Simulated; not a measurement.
# Li2S: the cost of one run

Computed with an electronic-structure code (DFT PBE, scalar-relativistic, plane waves, PAW, unless a step's input says otherwise).

### Step 1. The system as given

The structure is hexagonal, space group P6_3/mmc (No. 194). The conventional cell has a = 7.262 Å, b = 7.262 Å, c = 11.771 Å, α = 90.00°, β = 90.00°, γ = 120.00°. Li (site symmetry -6m2) has 2 S at 2.22 Å as nearest neighbours. Li (site symmetry 2/m) is surrounded by 2 S at 2.22 Å. S (site symmetry 3m) has 4 Li at 2.22 Å as nearest neighbours.

As a file:

```xyz
12
Lattice="7.2617 0.0000 0.0000 -3.6308 6.2888 0.0000 0.0000 0.0000 11.7706" Properties=species:S:1:pos:R:3 pbc="T T T"
Li    3.6308    2.0963    2.9427
Li    3.6308    0.0000    0.0000
Li    1.8154    3.1444    0.0000
Li   -1.8154    3.1444    0.0000
Li   -1.8154    3.1444    5.8853
Li    1.8154    3.1444    5.8853
Li    3.6308    0.0000    5.8853
Li    0.0000    4.1925    8.8280
S     3.6308    2.0963    0.7221
S     0.0000    4.1925    6.6074
S     3.6308    2.0963    5.1633
S     0.0000    4.1925   11.0486
```

Recipe of the guess: 4-connected net, bridging atoms on its edges (P6_3/mmc, No. 194). Lengths come from tabulated atomic sizes and are only a guess.

### Step 2. Probe: one point on a coarse mesh

File input.yaml:

```yaml
crystal:
  lattice:
    - [7.26166056, 0.0, 0.0]
    - [-3.63083028, 6.28878252, 0.0]
    - [0.0, 0.0, 11.77063993]
  atoms:
    - { symbol: Li, position: [0.66666667, 0.33333333, 0.25] }
    - { symbol: Li, position: [0.5, 0.0, 0.0] }
    - { symbol: Li, position: [0.5, 0.5, 0.0] }
    - { symbol: Li, position: [0.0, 0.5, 0.0] }
    - { symbol: Li, position: [0.0, 0.5, 0.5] }
    - { symbol: Li, position: [0.5, 0.5, 0.5] }
    - { symbol: Li, position: [0.5, 0.0, 0.5] }
    - { symbol: Li, position: [0.33333333, 0.66666667, 0.75] }
    - { symbol: S, position: [0.66666667, 0.33333333, 0.06134394] }
    - { symbol: S, position: [0.33333333, 0.66666667, 0.56134394] }
    - { symbol: S, position: [0.66666667, 0.33333333, 0.43865606] }
    - { symbol: S, position: [0.33333333, 0.66666667, 0.93865606] }
basis:
  ecutwfc: 420
kpoints:
  mp_grid: { grid: [3, 3, 2] }
hamiltonian:
  xc: pbe
scf:
  occupations: { method: gaussian, width: 0.1 }
  lower_state_search: "off"
output:
  forces: true
  stress: true
  eigenvalues: true
```

Run with:

```console
> dft run input.yaml --threads 1 --pin off --max-ram 2560MiB --backend cpu --events-out ev --progress --plain --runs-dir out
```

What time and memory should one allow on 1 thread of Intel Xeon 6975P-C (Granite Rapids), shared host?

About 4.7 s, with a peak of 0.64 GiB.
